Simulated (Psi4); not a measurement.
# InH2F (SMILES [F][InH2]) at M06-2X/def2-SVP (core potential, sweep point 2)

Aim: the vertical ionisation energy of InH2F at M06-2X/def2-SVP (core potential, sweep point 2), from 2 runs. 

The results are computed with Psi4 1.11.

## Step 1: The system as given

InH2F has 4 atoms, charge 0, and is taken as a singlet. SMILES: `[F][InH2]`. The shape is that of a PBE0-D4/def2-TZVP optimisation.

Bond lengths: F1–In2 1.961 Å, In2–H3 1.702 Å, In2–H4 1.702 Å. Angles: F1–In2–H3 110.4°, F1–In2–H4 110.4°, H3–In2–H4 139.2°.

## Step 2: The energy at M06-2X/def2-SVP (core potential, sweep point 2)

Input file job.dat:

```
memory 1600 MB

molecule m {
  0 1
  F     -1.631800    -0.629400     0.188600
  In     0.194400     0.052300    -0.026300
  H      1.304300    -0.965100     0.767900
  H      0.188600     1.481900    -0.950400
  units angstrom
  symmetry c1
}

set basis def2-SVP
set puream true
set scf_type pk
set dft_radial_points 99
set dft_spherical_points 590

energy("m06-2x")
```

The run is started by

```
psi4 -n 1 job.dat job.out
```

job.out:

```text
[...]
    !!!  WARNING: ECP capability is in beta. Please check occupations closely.  !!!
[...]
  Running in c1 symmetry.
[...]
  Nuclear repulsion =   67.384355870191271
[...]
  Multiplicity = 1
[...]
  Nalpha       = 16
  Nbeta        = 16
[...]
    Number of basis functions: 50
[...]
   @RKS iter   1:  -290.87867499706266   -1.26959e+00   1.00681e-02 DIIS/ADIIS
[...]
   @RKS iter   8:  -290.97931095243865   -8.50611e-09   2.05250e-07 DIIS
[...]
    Orbital Energies [Eh]
    ---------------------
    Doubly Occupied:
       1A    -25.147695     2A     -4.902206     3A     -3.286388
       4A     -3.275177     5A     -3.273891     6A     -1.182407
       7A     -0.906794     8A     -0.901152     9A     -0.898220
      10A     -0.894603    11A     -0.891063    12A     -0.503427
      13A     -0.429385    14A     -0.420246    15A     -0.405332
      16A     -0.361180
[...]
  @RKS Final Energy:  -290.97931095243865
   => Energetics <=
    Nuclear Repulsion Energy =             67.3843558701912713
    One-Electron Energy =                -610.2977375072317727
    Two-Electron Energy =                 265.4373411687700468
    DFT Exchange-Correlation Energy =     -13.5032704841681923
    Empirical Dispersion Energy =           0.0000000000000000
    VV10 Nonlocal Energy =                  0.0000000000000000
    Total Energy =                       -290.9793109524386523
[...]
 Multipole Moments:
 ------------------------------------------------------------------------------------
     Multipole            Electronic (a.u.)      Nuclear  (a.u.)        Total (a.u.)
 ------------------------------------------------------------------------------------
 L = 1.  Multiply by 2.5417464519 to convert [e a0] to [Debye]
 Dipole X            :         15.1793329          -14.0316850            1.1476479
 Dipole Y            :          5.6661668           -5.2377961            0.4283707
 Dipole Z            :         -1.7862900            1.6512309           -0.1350591
 Magnitude           :                                                    1.2324115
[...]
```

Run time: 6.9 s. Hardware: 1 thread of Intel Xeon Platinum 8488C (Sapphire Rapids), shared host; peak memory 0.93 GiB.

## Step 3: The doublet cation, same level

Input file calc.dat:

```
memory 1.6 GB

molecule system {
  1 2
  F     -1.631800    -0.629400     0.188600
  In     0.194400     0.052300    -0.026300
  H      1.304300    -0.965100     0.767900
  H      0.188600     1.481900    -0.950400
  units angstrom
  symmetry c1
}

set basis def2-SVP
set reference uks
set puream true
set scf_type pk
set dft_radial_points 99
set dft_spherical_points 590
set maxiter 150

energy_value = energy('m06-2x')
```

The run is started by

```
psi4 -i calc.dat -o calc.out -n 1
```

calc.out:

```text
[...]
    !!!  WARNING: ECP capability is in beta. Please check occupations closely.  !!!
[...]
  Running in c1 symmetry.
[...]
  Nuclear repulsion =   67.384355870191271
[...]
  Multiplicity = 2
[...]
  Nalpha       = 16
  Nbeta        = 15
[...]
    Number of basis functions: 50
[...]
   @UKS iter   1:  -290.44918136788323   -8.40096e-01   9.82688e-03 ADIIS/DIIS
[...]
   @UKS iter  11:  -290.56435977657191   -6.98117e-09   7.19312e-07 DIIS
[...]
   @S^2 Observed:                7.785300689E-01
[...]
    Orbital Energies [Eh]
    ---------------------
    Alpha Occupied:
       1A    -25.443164     2A     -5.184802     3A     -3.564537
       4A     -3.561834     5A     -3.557011     6A     -1.468732
       7A     -1.191638     8A     -1.181291     9A     -1.180623
      10A     -1.177712    11A     -1.172080    12A     -0.789192
      13A     -0.727384    14A     -0.696470    15A     -0.691313
      16A     -0.676551
    Alpha Virtual:
      17A     -0.269400    18A     -0.238613    19A     -0.183826
      20A     -0.081130    21A     -0.047998    22A     -0.005803
      23A     -0.002767    24A      0.047076    25A      0.079710
[...]
  @UKS Final Energy:  -290.56435977657191
   => Energetics <=
    Nuclear Repulsion Energy =             67.3843558701912713
    One-Electron Energy =                -601.3343278776330862
    Two-Electron Energy =                 256.7216841389525825
    DFT Exchange-Correlation Energy =     -13.3360719080826478
    Empirical Dispersion Energy =           0.0000000000000000
    VV10 Nonlocal Energy =                  0.0000000000000000
    Total Energy =                       -290.5643597765719051
[...]
 Multipole Moments:
 ------------------------------------------------------------------------------------
     Multipole            Electronic (a.u.)      Nuclear  (a.u.)        Total (a.u.)
 ------------------------------------------------------------------------------------
 L = 1.  Multiply by 2.5417464519 to convert [e a0] to [Debye]
 Dipole X            :         15.6143171          -14.0316850            1.5826321
 Dipole Y            :          5.8287239           -5.2377961            0.5909278
 Dipole Z            :         -1.8375698            1.6512309           -0.1863389
 Magnitude           :                                                    1.6996006
[...]
```

Run time: 11 s. Hardware: 1 thread of Intel Xeon Platinum 8488C (Sapphire Rapids), shared host; peak memory 0.93 GiB.

## Step 4: Summary of results

Level: M06-2X/def2-SVP (core potential, sweep point 2).

| quantity | value |
| --- | --- |
| singlet InH2F: total energy | -290.97931 Eh |
| singlet InH2F: dipole moment | 3.13 D |
| singlet InH2F: HOMO energy | -9.83 eV |
| singlet InH2F: LUMO energy | -1.26 eV |
| singlet InH2F: HOMO–LUMO gap | 8.57 eV |
| doublet cation: total energy | -290.56436 Eh |
| doublet cation: HOMO energy (highest over α and β) | -17.23 eV |
| doublet cation: LUMO energy (lowest over α and β) | -12.76 eV |
| doublet cation: ⟨S²⟩ | 0.779 |
| vertical ionisation energy (to the doublet cation) | 11.291 eV |

In words: The vertical ionisation energy comes to 11.29 eV (260 kcal/mol). −ε(HOMO) before ionisation, 9.83 eV, is 1.46 eV below this ionisation energy.
